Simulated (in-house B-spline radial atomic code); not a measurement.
**At¹⁰⁺: ionisation energy by several methods**

The task here is to estimate one member of a computed series from the others.

Method: non-relativistic, several functionals, spin-polarised; spherical all-electron atom at the radial basis limit. Code: in-house B-spline radial atomic code version 1.

### The atom as given

- element: astatine (Z = 85)
- charge: +10
- electrons: 75
- configuration: [Xe] 4f14 5d7
- nucleus: point

Outer shells as boxes (Hund's rule):

[Xe] 4f14 5d7
```
[Xe] core
4f [↑↓][↑↓][↑↓][↑↓][↑↓][↑↓][↑↓]
5d [↑↓][↑↓][↑ ][↑ ][↑ ]
```

Where spins are not typed, each open shell is filled with up spins first.

The first run:

Input settings:

```ini
Z = 85
electrons = 75.0
configuration = [Xe] 4f14 5d7
hamiltonian = nr
method = m06l
spin_polarised = True
```

Among the steps run: M06-L; AM05; LDA (VWN5); RPBE; OLYP.

One of the session's tables, all rows but one given; the rest of the session is left out.

| method | ΔSCF (eV) |
| --- | --- |
| LDA (VWN5) | 195.57 |
| AM05 | 195.27 |
| RPBE | 195.02 |
| OLYP | ? |
| M06-L | 194.56 |

Q: Estimate the row for OLYP from the others.

**Answer.** ΔSCF (eV): 195.63. In the column «ΔSCF (eV)» it is the highest.

Caveats from the session: These runs leave out relativity, which matters at this nuclear charge.

Run times: 5 timed runs behind this took 0.21 to 0.4 s of wall time each (median 0.21 s), on one thread (processor not recorded).
